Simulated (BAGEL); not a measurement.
**One shape, several levels: C2H7BF− (SMILES C[BH-](C)F)**

Aim: a comparison of 3 runs (HF/3-21G, HF/6-31G*, HF/cc-pVDZ) of C2H7BF−. 

The calculation is run with BAGEL 1.2.2.

2 further runs of the same task are left out: 1 that didn't finish, 1 set aside as unsound or not needed. Runs told in other sessions of the task aren't counted.

## 1. Starting point

C2H7BF−: 11 atoms, total charge -1, spin state singlet. As SMILES, `C[BH-](C)F`. The C1–H6 distance was set to 1.967 Å, away from the relaxed value. At this shape a bond of the SMILES string is far longer than usual.

Bond lengths: C1–B2 1.648 Å, B2–C3 1.648 Å, B2–F4 1.462 Å, C1–H5 1.093 Å, C1–H7 1.092 Å, B2–H8 1.225 Å, C3–H9 1.092 Å, C3–H10 1.093 Å, C3–H11 1.093 Å. Some angles: C1–B2–C3 110.6°, C1–B2–F4 108.5°, C3–B2–F4 108.5°, C1–B2–H8 111.3°, C3–B2–H8 111.1°, F4–B2–H8 106.7°, B2–C1–H5 112.0°, B2–C1–H7 111.9°, B2–C3–H9 111.9°, B2–C3–H10 112.1°.

## 2. A single-point energy at HF/3-21G (density fitting with qzvpp-jkfit) (run 1)

Input file hf.json:

```json
{ "bagel": [

{
  "title": "molecule",
  "basis": "3-21g",
  "df_basis": "qzvpp-jkfit",
  "angstrom": true,
  "geometry": [
    { "atom": "C", "xyz": [      -0.632764,       0.487361,      -1.273061 ] },
    { "atom": "B", "xyz": [      -0.069884,      -1.014649,      -0.892901 ] },
    { "atom": "C", "xyz": [       1.288026,      -0.907719,       0.035049 ] },
    { "atom": "F", "xyz": [       0.269206,      -1.710929,      -2.132571 ] },
    { "atom": "H", "xyz": [      -1.516514,       0.444061,      -1.914221 ] },
    { "atom": "H", "xyz": [      -1.137890,       1.489730,       0.342360 ] },
    { "atom": "H", "xyz": [       0.116076,       1.081661,      -1.801281 ] },
    { "atom": "H", "xyz": [      -0.931784,      -1.684399,      -0.337511 ] },
    { "atom": "H", "xyz": [       2.078256,      -0.341299,      -0.462661 ] },
    { "atom": "H", "xyz": [       1.701266,      -1.891029,       0.272779 ] },
    { "atom": "H", "xyz": [       1.080946,      -0.407679,       0.984519 ] }
  ]
},

{ "title": "hf", "charge": -1 },

{ "title": "print", "file": "orbitals.molden", "orbitals": true }

]}
```

Command:

```console
$ BAGEL_NUM_THREADS=1 BAGEL hf.json > hf.out
```

The program printed:

```text
* using 1 threads per process

  ===============================================================
  ===============================================================

  *** Geometry ***

  { "atom" : "C", "xyz" : [     -1.195751,      0.920979,     -2.405737 ] },
  { "atom" : "B", "xyz" : [     -0.132062,     -1.917409,     -1.687338 ] },
  { "atom" : "C", "xyz" : [      2.434016,     -1.715340,      0.066233 ] },
  { "atom" : "F", "xyz" : [      0.508726,     -3.233187,     -4.029975 ] },
  { "atom" : "H", "xyz" : [     -2.865796,      0.839154,     -3.617353 ] },
  { "atom" : "H", "xyz" : [     -2.150300,      2.815182,      0.646967 ] },
  { "atom" : "H", "xyz" : [      0.219352,      2.044043,     -3.403928 ] },
  { "atom" : "H", "xyz" : [     -1.760817,     -3.183053,     -0.637803 ] },
  { "atom" : "H", "xyz" : [      3.927335,     -0.644962,     -0.874303 ] },
  { "atom" : "H", "xyz" : [      3.214927,     -3.573527,      0.515478 ] },
  { "atom" : "H", "xyz" : [      2.042692,     -0.770402,      1.860471 ] },

  Number of auxiliary basis functions:      428

  Since a DF basis is specified, we compute 2- and 3-index integrals:
    o Being stored without compression. Storage requirement is 0.009 GB

  Number of basis functions:       50
  Number of electrons      :       33

    * METHOD: MOLECULE                             0.12

  *** RHF ***

  === Nuclear Repulsion ===
   114.1700382537

      * DIIS with orbital gradients will be used.

  === RHF iteration (3-21g) ===
      0       -202.56217265          0.02913695           0.02
      1       -202.71757604          0.01396952           0.02
      2       -202.75616289          0.00208571           0.02
      3       -202.75775107          0.00057099           0.02
      4       -202.75785762          0.00015283           0.02
      5       -202.75786972          0.00003940           0.02
      6       -202.75787040          0.00001820           0.02
      7       -202.75787053          0.00000486           0.02
      8       -202.75787054          0.00000192           0.02
      9       -202.75787055          0.00000070           0.02
     10       -202.75787055          0.00000023           0.02
     11       -202.75787055          0.00000009           0.02
     12       -202.75787055          0.00000002           0.02
     13       -202.75787055          0.00000001           0.02
    * SCF iteration converged.

    * Permanent dipole moment:
           (   -0.591263,    -0.058707,     0.642317) a.u.

    * METHOD: HF                                   0.40

    * METHOD: PRINT                                0.00

  ===============================================================
```

It took 0.68 s on 1 thread of Arm Neoverse V2, shared host.

## 3. A single-point energy at HF/6-31G(d) (density fitting with qzvpp-jkfit, spherical functions) (run 2)

Input file input.json:

```json
{ "bagel" : [

{
  "title" : "molecule",
  "basis" : "6-31gs.json",
  "df_basis" : "qzvpp-jkfit",
  "angstrom" : true,
  "geometry" : [
    { "atom" : "C", "xyz" : [   -0.632764,    0.487361,   -1.273061 ] },
    { "atom" : "B", "xyz" : [   -0.069884,   -1.014649,   -0.892901 ] },
    { "atom" : "C", "xyz" : [    1.288026,   -0.907719,    0.035049 ] },
    { "atom" : "F", "xyz" : [    0.269206,   -1.710929,   -2.132571 ] },
    { "atom" : "H", "xyz" : [   -1.516514,    0.444061,   -1.914221 ] },
    { "atom" : "H", "xyz" : [   -1.137890,    1.489730,    0.342360 ] },
    { "atom" : "H", "xyz" : [    0.116076,    1.081661,   -1.801281 ] },
    { "atom" : "H", "xyz" : [   -0.931784,   -1.684399,   -0.337511 ] },
    { "atom" : "H", "xyz" : [    2.078256,   -0.341299,   -0.462661 ] },
    { "atom" : "H", "xyz" : [    1.701266,   -1.891029,    0.272779 ] },
    { "atom" : "H", "xyz" : [    1.080946,   -0.407679,    0.984519 ] }
  ]
},
{
  "title" : "hf",
  "charge" : -1
},
{
  "title" : "print",
  "file" : "orbitals.molden",
  "orbitals" : true
}

]}
```

The basis set 6-31G* is read from a file made from the Basis Set Exchange's data (not shown).

Command:

```console
$ BAGEL_NUM_THREADS=1 BAGEL input.json > input.out
```

The program printed:

```text
* using 1 threads per process

  ===============================================================
  ===============================================================

  *** Geometry ***

  { "atom" : "C", "xyz" : [     -1.195751,      0.920979,     -2.405737 ] },
  { "atom" : "B", "xyz" : [     -0.132062,     -1.917409,     -1.687338 ] },
  { "atom" : "C", "xyz" : [      2.434016,     -1.715340,      0.066233 ] },
  { "atom" : "F", "xyz" : [      0.508726,     -3.233187,     -4.029975 ] },
  { "atom" : "H", "xyz" : [     -2.865796,      0.839154,     -3.617353 ] },
  { "atom" : "H", "xyz" : [     -2.150300,      2.815182,      0.646967 ] },
  { "atom" : "H", "xyz" : [      0.219352,      2.044043,     -3.403928 ] },
  { "atom" : "H", "xyz" : [     -1.760817,     -3.183053,     -0.637803 ] },
  { "atom" : "H", "xyz" : [      3.927335,     -0.644962,     -0.874303 ] },
  { "atom" : "H", "xyz" : [      3.214927,     -3.573527,      0.515478 ] },
  { "atom" : "H", "xyz" : [      2.042692,     -0.770402,      1.860471 ] },

  Number of auxiliary basis functions:      428

  Since a DF basis is specified, we compute 2- and 3-index integrals:
    o Being stored without compression. Storage requirement is 0.017 GB

  Number of basis functions:       70
  Number of electrons      :       33

    * METHOD: MOLECULE                             0.15

  *** RHF ***

  === Nuclear Repulsion ===
   114.1700382537

      * DIIS with orbital gradients will be used.

  === RHF iteration (6-31gs.json) ===
      0       -203.56375106          0.02478297           0.04
      1       -203.77804107          0.01299959           0.03
      2       -203.84826371          0.00214592           0.04
      3       -203.85100312          0.00067366           0.04
      4       -203.85122838          0.00015316           0.04
      5       -203.85125051          0.00004627           0.04
      6       -203.85125250          0.00002192           0.04
      7       -203.85125287          0.00000405           0.03
      8       -203.85125289          0.00000167           0.03
      9       -203.85125289          0.00000068           0.03
     10       -203.85125289          0.00000027           0.03
     11       -203.85125289          0.00000013           0.04
     12       -203.85125289          0.00000003           0.03
     13       -203.85125289          0.00000001           0.04
     14       -203.85125289          0.00000000           0.03
    * SCF iteration converged.

    * Permanent dipole moment:
           (   -0.619871,     0.024852,     0.727286) a.u.

    * METHOD: HF                                   0.63

    * METHOD: PRINT                                0.01

  ===============================================================
```

It took 0.96 s on 1 thread of Arm Neoverse V2, shared host.

## 4. A single-point energy at HF/cc-pVDZ (density fitting with qzvpp-jkfit) (run 3)

Changes to hf.json since step 2:

```diff
@@ -4,3 +4,3 @@
   "title": "molecule",
-  "basis": "3-21g",
+  "basis": "cc-pvdz.json",
   "df_basis": "qzvpp-jkfit",
@@ -22,5 +22,12 @@
 
-{ "title": "hf", "charge": -1 },
+{
+  "title": "hf",
+  "charge": -1
+},
 
-{ "title": "print", "file": "orbitals.molden", "orbitals": true }
+{
+  "title": "print",
+  "file": "orbitals.molden",
+  "orbitals": true
+}
```

The basis set cc-pVDZ is read from a file made from the Basis Set Exchange's data (not shown).

Command:

```console
$ BAGEL_NUM_THREADS=1 BAGEL hf.json > hf.out
```

The program printed:

```text
* using 1 threads per process

  ===============================================================
  ===============================================================

  *** Geometry ***

  { "atom" : "C", "xyz" : [     -1.195751,      0.920979,     -2.405737 ] },
  { "atom" : "B", "xyz" : [     -0.132062,     -1.917409,     -1.687338 ] },
  { "atom" : "C", "xyz" : [      2.434016,     -1.715340,      0.066233 ] },
  { "atom" : "F", "xyz" : [      0.508726,     -3.233187,     -4.029975 ] },
  { "atom" : "H", "xyz" : [     -2.865796,      0.839154,     -3.617353 ] },
  { "atom" : "H", "xyz" : [     -2.150300,      2.815182,      0.646967 ] },
  { "atom" : "H", "xyz" : [      0.219352,      2.044043,     -3.403928 ] },
  { "atom" : "H", "xyz" : [     -1.760817,     -3.183053,     -0.637803 ] },
  { "atom" : "H", "xyz" : [      3.927335,     -0.644962,     -0.874303 ] },
  { "atom" : "H", "xyz" : [      3.214927,     -3.573527,      0.515478 ] },
  { "atom" : "H", "xyz" : [      2.042692,     -0.770402,      1.860471 ] },

  Number of auxiliary basis functions:      428

  Since a DF basis is specified, we compute 2- and 3-index integrals:
    o Being stored without compression. Storage requirement is 0.028 GB

  Number of basis functions:       91
  Number of electrons      :       33

    * METHOD: MOLECULE                             0.18

  *** RHF ***

  === Nuclear Repulsion ===
   114.1700382537

      * DIIS with orbital gradients will be used.

  === RHF iteration (cc-pvdz.json) ===
      0       -203.49671284          0.02145714           0.05
      1       -203.76794824          0.01177683           0.05
      2       -203.87142550          0.00185854           0.05
      3       -203.87536387          0.00060874           0.05
      4       -203.87571601          0.00014663           0.05
      5       -203.87575280          0.00005208           0.05
      6       -203.87575780          0.00002421           0.05
      7       -203.87575853          0.00000585           0.05
      8       -203.87575856          0.00000196           0.05
      9       -203.87575857          0.00000076           0.05
     10       -203.87575857          0.00000035           0.05
     11       -203.87575857          0.00000017           0.05
     12       -203.87575857          0.00000007           0.05
     13       -203.87575857          0.00000003           0.05
     14       -203.87575857          0.00000001           0.05
     15       -203.87575857          0.00000000           0.05
    * SCF iteration converged.

    * Permanent dipole moment:
           (   -0.632453,     0.052631,     0.728622) a.u.

    * METHOD: HF                                   0.90

    * METHOD: PRINT                                0.01

  ===============================================================
```

It took 1.3 s on 1 thread of Arm Neoverse V2, shared host.

## 5. Overview of the runs

```tsv
run	level	energy (Eh)	HOMO energy (eV)	LUMO energy (eV)	HOMO–LUMO gap (eV)	wall time
1	HF/3-21G (density fitting with qzvpp-jkfit)	-202.757871	-4.57	8.19	12.76	0.68 s
2	HF/6-31G* (density fitting with qzvpp-jkfit, spherical functions)	-203.851253	-4.69	7.93	12.63	0.96 s
3	HF/cc-pVDZ (density fitting with qzvpp-jkfit)	-203.875759	-4.89	7.40	12.29	1.3 s
```

## 6. Results

| quantity | value |
| --- | --- |
| run 3: total energy | -203.87576 Eh |
| run 3: HOMO energy | -4.89 eV |
| run 3: LUMO energy | 7.40 eV |
| run 3: HOMO–LUMO gap (to an unbound level, set by the basis) | 12.29 eV |

What this shows: The HOMO–LUMO gap runs from 12.29 eV (HF/cc-pVDZ) to 12.76 eV (HF/3-21G). The empty levels of an anion lie above zero and hang on the basis. All runs together took 2.9 s, the longest 1.3 s.
